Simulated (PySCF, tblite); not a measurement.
# C₂H₁₀GeN radical, a radical with neighbours: infrared bands, interaction energy and EPR parameters, part 3 of 3

tblite 0.8.0 and PySCF 2.14.0. Atoms count from 0, parts from 1. The steps go on from the part before.

## 9. Interaction energy: LC-wPBE-D3(BJ)/6-311++G** Ge:def2-SVP

Job settings and geometry (Å):

```
{"job": {"kind": "inter", "xc": "LC-wPBE", "basis": {"default": "6-311++G**", "Ge": "def2-SVP"}, "disp": "d3bj"}, "charge": 0, "multiplicity": 2, "parts": [{"atoms": "0-9", "charge": 0, "multiplicity": 2}, {"atoms": "10-13", "charge": 0, "multiplicity": 1}]}
C      0.769938     0.298413     0.162247
C     -0.033652    -0.862796    -0.384381
Ge    -2.012981    -0.417674    -0.280800
H      1.837044     0.068485     0.164662
H      0.615614     1.190369    -0.441983
H      0.465927     0.525702     1.182676
H      0.252873    -1.073731    -1.413875
H      0.144415    -1.763502     0.199949
H     -2.030235     1.125139    -0.704778
H     -2.236193    -0.186452     1.258093
N     -2.477847    -3.055838     0.349283
H     -3.433277    -3.336924     0.168783
H     -1.862201    -3.731160    -0.085814
H     -2.326130    -3.083198     1.349499
```

With the program's defaults for keys left out, this is: LC-wPBE-D3(BJ)/6-311++G** Ge:def2-SVP interaction energy, counterpoise and uncorrected, gas phase.

The program printed:

```text
part 1, own basis, geometry of the cluster
coarse grid: 35080 points
cycle   1  E = -2156.7816699651  dE = -6.270e-01  |g| = 2.845e-01  |ddm| = 1.780e+00
cycle   2  E = -2156.7978093335  dE = -1.614e-02  |g| = 2.473e-01  |ddm| = 5.777e-01
cycle   3  E = -2156.8104181175  dE = -1.261e-02  |g| = 2.336e-02  |ddm| = 2.189e-01
cycle   4  E = -2156.8112685625  dE = -8.504e-04  |g| = 6.697e-03  |ddm| = 1.151e-01
cycle   5  E = -2156.8113676203  dE = -9.906e-05  |g| = 3.011e-03  |ddm| = 4.694e-02
cycle   6  E = -2156.8113872615  dE = -1.964e-05  |g| = 1.518e-03  |ddm| = 1.325e-02
cycle   7  E = -2156.8113939609  dE = -6.699e-06  |g| = 7.435e-04  |ddm| = 6.544e-03
final grid: 73064 points
cycle   8  E = -2156.8113873276  dE = -1.488e-06  |g| = 5.255e-04  |ddm| = 2.114e-03
cycle   9  E = -2156.8113880240  dE = -6.964e-07  |g| = 3.699e-04  |ddm| = 1.253e-03
cycle  10  E = -2156.8113883180  dE = -2.940e-07  |g| = 2.610e-04  |ddm| = 8.045e-04
cycle  11  E = -2156.8113886057  dE = -2.877e-07  |g| = 5.680e-05  |ddm| = 1.838e-03
cycle  12  E = -2156.8113886097  dE = -4.070e-09  |g| = 2.081e-05  |ddm| = 1.764e-04
cycle  13  E = -2156.8113886108  dE = -1.031e-09  |g| = 9.289e-06  |ddm| = 1.018e-04
cycle  14  E = -2156.8113886110  dE = -2.501e-10  |g| = 3.311e-06  |ddm| = 5.811e-05
converged SCF energy = -2156.8113886110

part 2, own basis, geometry of the cluster
coarse grid: 2928 points
cycle   1  E = -56.5297167184  dE = -1.310e-01  |g| = 3.204e-01  |ddm| = 1.128e+00
cycle   2  E = -56.5404179491  dE = -1.070e-02  |g| = 2.639e-01  |ddm| = 4.115e-01
cycle   3  E = -56.5531548313  dE = -1.274e-02  |g| = 2.267e-02  |ddm| = 1.385e-01
cycle   4  E = -56.5532799565  dE = -1.251e-04  |g| = 5.131e-03  |ddm| = 1.812e-02
cycle   5  E = -56.5532936082  dE = -1.365e-05  |g| = 8.565e-04  |ddm| = 8.628e-03
cycle   6  E = -56.5532942623  dE = -6.540e-07  |g| = 1.468e-04  |ddm| = 2.243e-03
final grid: 27112 points
cycle   7  E = -56.5477467258  dE = -1.237e-05  |g| = 4.613e-03  |ddm| = 7.307e-03
cycle   8  E = -56.5477485629  dE = -1.837e-06  |g| = 4.126e-03  |ddm| = 3.713e-03
cycle   9  E = -56.5477511004  dE = -2.538e-06  |g| = 1.350e-04  |ddm| = 1.925e-03
cycle  10  E = -56.5477511160  dE = -1.556e-08  |g| = 4.730e-05  |ddm| = 2.561e-04
cycle  11  E = -56.5477511179  dE = -1.947e-09  |g| = 9.280e-06  |ddm| = 1.469e-04
cycle  12  E = -56.5477511180  dE = -1.010e-10  |g| = 1.967e-06  |ddm| = 3.717e-05
converged SCF energy = -56.5477511180

part 1, own basis, relaxed alone
coarse grid: 35080 points
cycle   1  E = -2156.7849023224  dE = -6.145e-01  |g| = 2.834e-01  |ddm| = 1.781e+00
cycle   2  E = -2156.8008030426  dE = -1.590e-02  |g| = 2.461e-01  |ddm| = 5.756e-01
cycle   3  E = -2156.8131533908  dE = -1.235e-02  |g| = 2.325e-02  |ddm| = 2.183e-01
cycle   4  E = -2156.8139895737  dE = -8.362e-04  |g| = 6.505e-03  |ddm| = 1.300e-01
cycle   5  E = -2156.8140844566  dE = -9.488e-05  |g| = 3.007e-03  |ddm| = 5.188e-02
cycle   6  E = -2156.8141030679  dE = -1.861e-05  |g| = 1.479e-03  |ddm| = 1.426e-02
cycle   7  E = -2156.8141096500  dE = -6.582e-06  |g| = 6.996e-04  |ddm| = 7.236e-03
final grid: 73064 points
cycle   8  E = -2156.8141010417  dE = -1.162e-06  |g| = 4.931e-04  |ddm| = 1.914e-03
cycle   9  E = -2156.8141016232  dE = -5.815e-07  |g| = 3.487e-04  |ddm| = 1.146e-03
cycle  10  E = -2156.8141019806  dE = -3.573e-07  |g| = 2.409e-04  |ddm| = 6.991e-04
cycle  11  E = -2156.8141022334  dE = -2.528e-07  |g| = 5.292e-05  |ddm| = 1.647e-03
cycle  12  E = -2156.8141022368  dE = -3.457e-09  |g| = 1.800e-05  |ddm| = 1.720e-04
cycle  13  E = -2156.8141022422  dE = -5.323e-09  |g| = 7.833e-06  |ddm| = 9.820e-05
cycle  14  E = -2156.8141022500  dE = -7.813e-09  |g| = 2.754e-06  |ddm| = 5.212e-05
cycle  15  E = -2156.8141022500  dE = -2.001e-11  |g| = 1.413e-06  |ddm| = 1.184e-05
converged SCF energy = -2156.8141022500

part 2, own basis, relaxed alone
coarse grid: 2928 points
cycle   1  E = -56.5295165907  dE = -1.313e-01  |g| = 3.207e-01  |ddm| = 1.128e+00
cycle   2  E = -56.5403176375  dE = -1.080e-02  |g| = 2.636e-01  |ddm| = 4.174e-01
cycle   3  E = -56.5530313913  dE = -1.271e-02  |g| = 2.297e-02  |ddm| = 1.403e-01
cycle   4  E = -56.5531582537  dE = -1.269e-04  |g| = 5.148e-03  |ddm| = 1.824e-02
cycle   5  E = -56.5531717571  dE = -1.350e-05  |g| = 8.452e-04  |ddm| = 8.663e-03
cycle   6  E = -56.5531723965  dE = -6.393e-07  |g| = 1.463e-04  |ddm| = 2.245e-03
final grid: 27112 points
cycle   7  E = -56.5477086663  dE = -1.199e-05  |g| = 4.598e-03  |ddm| = 7.231e-03
cycle   8  E = -56.5477094955  dE = -8.291e-07  |g| = 4.115e-03  |ddm| = 3.765e-03
cycle   9  E = -56.5477125303  dE = -3.035e-06  |g| = 1.352e-04  |ddm| = 1.932e-03
cycle  10  E = -56.5477125460  dE = -1.569e-08  |g| = 4.750e-05  |ddm| = 2.641e-04
cycle  11  E = -56.5477125641  dE = -1.809e-08  |g| = 9.365e-06  |ddm| = 1.519e-04
cycle  12  E = -56.5477125642  dE = -1.027e-10  |g| = 1.979e-06  |ddm| = 3.815e-05
converged SCF energy = -56.5477125642

cluster
final grid: 100168 points
cycle   1  E = -2213.3603139763  dE = -9.805e-03  |g| = 4.481e-02  |ddm| = 6.074e-01
cycle   2  E = -2213.3617880528  dE = -1.474e-03  |g| = 3.464e-02  |ddm| = 1.294e-01
cycle   3  E = -2213.3623899441  dE = -6.019e-04  |g| = 9.351e-03  |ddm| = 3.958e-02
cycle   4  E = -2213.3626325206  dE = -2.426e-04  |g| = 2.799e-03  |ddm| = 5.939e-02
cycle   5  E = -2213.3626587776  dE = -2.626e-05  |g| = 1.474e-03  |ddm| = 1.795e-02
cycle   6  E = -2213.3626646549  dE = -5.877e-06  |g| = 7.071e-04  |ddm| = 8.067e-03
cycle   7  E = -2213.3626659868  dE = -1.332e-06  |g| = 3.222e-04  |ddm| = 2.986e-03
cycle   8  E = -2213.3626663138  dE = -3.270e-07  |g| = 1.281e-04  |ddm| = 1.988e-03
cycle   9  E = -2213.3626663401  dE = -2.628e-08  |g| = 6.048e-05  |ddm| = 6.061e-04
cycle  10  E = -2213.3626663458  dE = -5.738e-09  |g| = 1.829e-05  |ddm| = 2.708e-04
cycle  11  E = -2213.3626663465  dE = -7.194e-10  |g| = 7.753e-06  |ddm| = 1.121e-04
converged SCF energy = -2213.3626663465

part 1 in the basis of the cluster
final grid: 100168 points
cycle   1  E = -2156.8118218912  dE = -4.376e-04  |g| = 2.631e-03  |ddm| = 3.974e-01
cycle   2  E = -2156.8118323577  dE = -1.047e-05  |g| = 6.627e-04  |ddm| = 6.218e-02
cycle   3  E = -2156.8118331411  dE = -7.834e-07  |g| = 4.317e-04  |ddm| = 1.197e-02
cycle   4  E = -2156.8118331961  dE = -5.497e-08  |g| = 6.960e-05  |ddm| = 9.524e-04
cycle   5  E = -2156.8118332049  dE = -8.825e-09  |g| = 1.668e-05  |ddm| = 7.635e-04
cycle   6  E = -2156.8118332055  dE = -6.148e-10  |g| = 6.359e-06  |ddm| = 2.601e-04
converged SCF energy = -2156.8118332055

part 2 in the basis of the cluster
final grid: 100168 points
cycle   1  E = -56.5485563758  dE = -8.126e-04  |g| = 8.590e-03  |ddm| = 6.836e-01
cycle   2  E = -56.5485973924  dE = -4.102e-05  |g| = 2.363e-03  |ddm| = 1.465e-01
cycle   3  E = -56.5486006172  dE = -3.225e-06  |g| = 1.435e-03  |ddm| = 4.042e-02
cycle   4  E = -56.5486010268  dE = -4.096e-07  |g| = 2.196e-04  |ddm| = 3.325e-03
cycle   5  E = -56.5486010703  dE = -4.342e-08  |g| = 3.639e-05  |ddm| = 9.955e-04
cycle   6  E = -56.5486010716  dE = -1.315e-09  |g| = 8.060e-06  |ddm| = 4.675e-04
cycle   7  E = -56.5486010716  dE = -6.801e-11  |g| = 1.497e-06  |ddm| = 1.062e-04
converged SCF energy = -56.5486010716

Interaction energy (kcal/mol)
  counterpoise       -2.951
  uncorrected        -3.770
  dispersion part    -1.550
  deformation         1.677
  binding            -1.274

Decomposition of the uncorrected value (kcal/mol)
  electrostatic     -17.462
  Pauli              22.871
  orbital            -7.629
  dispersion         -1.550

Charge of each part in the cluster: -0.070 0.070
```

Run time: 48 s. Hardware: 1 thread of Intel Xeon 6975P-C, shared host; peak memory 0.62 GiB.

Counterpoise interaction energy: -2.95 kcal/mol.

## 10. Interaction energy: PW91/def2-SVP

The job, as its differences from that of step 9:

```diff
@@ -1,2 +1,2 @@
-{"job": {"kind": "inter", "xc": "LC-wPBE", "basis": {"default": "6-311++G**", "Ge": "def2-SVP"}, "disp": "d3bj"}, "charge": 0, "multiplicity": 2, "parts": [{"atoms": "0-9", "charge": 0, "multiplicity": 2}, {"atoms": "10-13", "charge": 0, "multiplicity": 1}]}
+{"job": {"kind": "inter", "xc": "PW91", "basis": "def2-SVP", "scf": {"max_cycle": 51}, "iso": false}, "charge": 0, "multiplicity": 3, "parts": [{"atoms": "0-9", "charge": 0, "multiplicity": 2}, {"atoms": "10-13", "charge": 0, "multiplicity": 1}]}
 C      0.769938     0.298413     0.162247
```

Level: PW91/def2-SVP.

The program printed:

```text
RuntimeError: Electron number 61 and spin 2 are not consistent
Note mol.spin = 2S = Nalpha - Nbeta, not 2S+1
```

It took 9.1 s on 1 thread of Intel Xeon 6975P-C, shared host; peak memory 0.62 GiB.

**What went wrong.** Charge and multiplicity don't fit the number of electrons: an even count needs an odd multiplicity, and the reverse. The remedy is to mend the charge or the multiplicity.

## 11. Comparing the runs

Energies in kcal/mol, with wall time:

| run | counterpoise | BSSE | electrostatic | Pauli | orbital | dispersion | time |
| --- | --- | --- | --- | --- | --- | --- | --- |
| PBE0-D3(BJ)/def2-TZVP | -3.57 | 0.76 | -15.92 | 20.91 | -7.95 | -1.38 | 40 s |
| PW6B95-D3(BJ)/def2-TZVP | -2.81 | 0.79 | -15.81 | 20.85 | -7.73 | -0.91 | 64 s |
| B3LYP-D3(BJ)/cc-pVDZ | -3.47 | 3.80 | -11.43 | 17.88 | -11.23 | -2.49 | 21 s |
| LC-wPBE-D3(BJ)/6-311++G** Ge:def2-SVP | -2.95 | 0.82 | -17.46 | 22.87 | -7.63 | -1.55 | 48 s |

## 12. Comparing the runs: EPR parameters

g, ⟨S²⟩ and isotropic hyperfine couplings (MHz), with basis size and wall time:

```csv
run,g(iso),⟨S²⟩,73Ge Ge2,1H H8,1H H9,14N N10,1H H3,functions,time
B3LYP/def2-TZVP-core+pcH-1,2.00839,0.752,-308.7,191.8,40.4,40.0,34.9,258,96 s
PBE0/def2-TZVP-core+pcH-1,2.00788,0.752,-306.1,163.3,27.2,38.1,31.5,258,96 s
```

## 13. Summary of results

This closing draws on all 3 parts.

| quantity | value |
| --- | --- |
| binding energy (GFN2-xTB) | -7.17 kcal/mol |
| strongest single infrared mode (GFN2-xTB) | 1583 cm⁻¹ |
| interaction energy, counterpoise (PBE0-D3(BJ)/def2-TZVP) | -3.57 kcal/mol |
| superposition error | 0.76 kcal/mol |
| binding energy (with deformation) | -2.14 kcal/mol |
| ΔG of binding, 298 K, 1 atm (xTB thermal terms) | +7.5 kcal/mol |
| g(iso) (B3LYP) | 2.00839 |
| ⟨S²⟩ | 0.752 (exact 0.75) |
| largest a(iso) | 73Ge on Ge2, -308.7 MHz |
| range of the interaction energy over the runs of this table | -3.57 to -2.81 kcal/mol |
| runs | 9, of which 1 failed and 0 ended on unsound input |

**Reading.** In the structure that the search hands on, at its xTB geometry, the leading contact, judged by the atoms' radii, is Ge2···N10 (tetrel bond, 2.75 Å). At GFN2-xTB the lowest mode is imaginary (13i cm⁻¹), so the geometry is not a minimum there. Of the attraction, electrostatic 63 %, orbital 31 %, dispersion 5 %; Pauli repulsion takes back 20.91 kcal/mol. The terms sum to the uncorrected energy, so the orbital term holds the superposition error. The superposition error is 21 % of the corrected value, which is itself small. With harmonic xTB thermal terms the free energy of binding in the gas phase is about +7.5 kcal/mol; soft modes make that rough, and the xTB geometry has an imaginary mode. The geometry is that of tight binding, not a minimum at this level, so the binding values are rough. The interaction energy runs from -3.57 (PBE0-D3(BJ)/def2-TZVP) to -2.81 kcal/mol (PW6B95-D3(BJ)/def2-TZVP). The coupling of 73Ge on Ge2 runs from -308.7 (B3LYP/def2-TZVP-core+pcH-1) to -306.1 MHz (PBE0/def2-TZVP-core+pcH-1). Hyperfine couplings of heavy atoms lack relativity and are rough.
